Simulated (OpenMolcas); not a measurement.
# CH2STe (SMILES S=C[TeH]) at CISD/def2-SVP (core potential)

Aim: the energy difference between two shapes of CH2STe at CISD/def2-SVP (core potential), from 2 runs. 

The results are computed with OpenMolcas 26.06.

4 further runs of the same task are left out: 1 that didn't finish, 3 set aside as unsound or not needed.

**1. The system as given**

CH2STe: 5 atoms, total charge 0, spin state singlet. SMILES: `S=C[TeH]`. Geometry: a GFN2-xTB relaxation, a rough one for these elements and not checked as a minimum. This is one conformer, not always the lowest.

Bond lengths: S1–C2 1.612 Å, C2–Te3 2.099 Å, C2–H4 1.081 Å, Te3–H5 1.641 Å. Angles: S1–C2–Te3 125.7°, S1–C2–H4 119.5°, Te3–C2–H4 114.8°, C2–Te3–H5 91.3°.

**2. The energy at CISD/def2-SVP (core potential)**

File run.inp:

```
&GATEWAY
Coord
5
angstrom
S       -1.436520      -1.606220      -0.322920
C       -0.347620      -0.505190       0.125490
Te       0.372210       1.063820      -1.069160
H        0.070340      -0.544390       1.122010
H        1.341580       1.591970       0.144580
Basis
def2-SVP
Group
NoSym
&SEWARD
&SCF
PrOrbitals
1
&MOTRA
Frozen
10
&GUGA
Electrons
28
Spin
1
Inactive
14
Active
0
CIAll
1
&CPF
SDCI
```

Launch:

```console
$ export MOLCAS_MEM=1860
$ pymolcas run.inp > run.log
```

The log of the run:

```text
--- Start Module: gateway ---
[...]
--- Stop Module: gateway /rc=_RC_ALL_IS_WELL_ ---
[...]
      Basis functions           68
[...]
       Convergence after  13 Iterations
[...]
::    Total SCF energy                               -703.3491414383
[...]
      Total spin, S                                     0.0000000000
[...]
      *** WARNING: Default frozen orbitals is overwritten by user input.
      *** Default values:   6
[...]
--- Start Module: guga ---
[...]
--- Stop Module: guga /rc=_RC_ALL_IS_WELL_ ---
--- Start Module: cpf ---
[...]
      Active orbitals                            0       0
[...]
      Spin quantum number                      0.0
[...]
     FINAL CI ENERGY          -703.71008033
     FINAL CORRELATION ENERGY   -0.36093889  REFERENCE ENERGY    -703.34914144
[...]
     REL. CI ENERGY           -703.71008033
[...]
      Total electronic charge=   48.000000
      Total            charge=    0.000000
[...]
      Dipole Moment (debye):
      Origin of the operator (angstrom)=   -0.0018    0.4653   -0.8325
                   X=  1.4581E+00               Y=  1.4818E+00               Z=  5.9479E-01           Total=  2.1623E+00
      Quadrupole Moment (debye*angstrom):
[...]
--- Stop Module: cpf /rc=_RC_ALL_IS_WELL_ ---
[...]
```

Wall time 9.6 s (1 thread of Arm Neoverse V1, shared host); peak memory 0.41 GiB.

**3. The distorted shape at the same level**

File run.input:

```
* CH2STe CISD

&GATEWAY
 Coord
 5
 angstrom
 S       -1.306811      -1.608889      -0.289250
 C       -0.246787      -0.539477       0.005696
 Te       0.299273       0.980410      -0.964207
 H       -0.018569      -0.568780       0.939033
 H        1.301713       1.678352       0.293913
 Basis=def2-SVP
 Group=NoSym

&SEWARD

&SCF
 PrOrbitals=1

&MOTRA
 Frozen=10

&GUGA
 Electrons=28
 Spin=1
 Inactive=14
 Active=0
 CIAll=1

&CPF
 SDCI
```

Launch:

```console
$ export MOLCAS_MEM=1860
$ pymolcas run.input > run.log
```

The log of the run:

```text
--- Start Module: gateway ---
[...]
--- Stop Module: gateway /rc=_RC_ALL_IS_WELL_ ---
[...]
      Basis functions           68
[...]
       Convergence after  14 Iterations
[...]
::    Total SCF energy                               -703.2984418391
[...]
      Total spin, S                                     0.0000000000
[...]
      *** WARNING: Default frozen orbitals is overwritten by user input.
      *** Default values:   6
[...]
--- Start Module: guga ---
[...]
--- Stop Module: guga /rc=_RC_ALL_IS_WELL_ ---
--- Start Module: cpf ---
[...]
      Active orbitals                            0       0
[...]
      Spin quantum number                      0.0
[...]
     FINAL CI ENERGY          -703.65747743
     FINAL CORRELATION ENERGY   -0.35903559  REFERENCE ENERGY    -703.29844184
[...]
     REL. CI ENERGY           -703.65747743
[...]
      Total electronic charge=   48.000000
      Total            charge=    0.000000
[...]
      Dipole Moment (debye):
      Origin of the operator (angstrom)=   -0.0260    0.4012   -0.7572
                   X=  1.3294E+00               Y=  1.6659E+00               Z=  6.4288E-01           Total=  2.2262E+00
      Quadrupole Moment (debye*angstrom):
[...]
--- Stop Module: cpf /rc=_RC_ALL_IS_WELL_ ---
[...]
```

Wall time 9.9 s (1 thread of Arm Neoverse V1, shared host); peak memory 0.41 GiB.

**4. Outcome**

At CISD/def2-SVP (core potential), 10 core orbitals frozen:

| quantity | value |
| --- | --- |
| first shape: total energy | -703.71008 Eh |
| first shape: dipole moment (mean-field density) | 2.43 D |
| first shape: HOMO energy (Hartree–Fock orbitals) | -8.78 eV |
| first shape: LUMO energy (Hartree–Fock orbitals) | 1.38 eV |
| first shape: HOMO–LUMO gap (Hartree–Fock orbitals) | 10.16 eV |
| first shape: correlation energy (10 core orbitals frozen) | -360.9 mEh |
| distorted shape: total energy | -703.65748 Eh |
| distorted shape: dipole moment (mean-field density) | 2.39 D |
| distorted shape: HOMO energy (Hartree–Fock orbitals) | -8.71 eV |
| distorted shape: LUMO energy (Hartree–Fock orbitals) | 1.61 eV |
| distorted shape: HOMO–LUMO gap (Hartree–Fock orbitals) | 10.32 eV |
| distorted shape: correlation energy (10 core orbitals frozen) | -359.0 mEh |
| energy change with the atoms displaced | 1.431 eV |

**Reading.** With the atoms displaced the energy rises by 1.43 eV (138 kJ/mol). The first shape isn't relaxed at this level, so the change isn't measured from a minimum. Mulliken charges (distorted shape) of the mean-field density run from -0.15 on S1 to +0.21 on Te3.
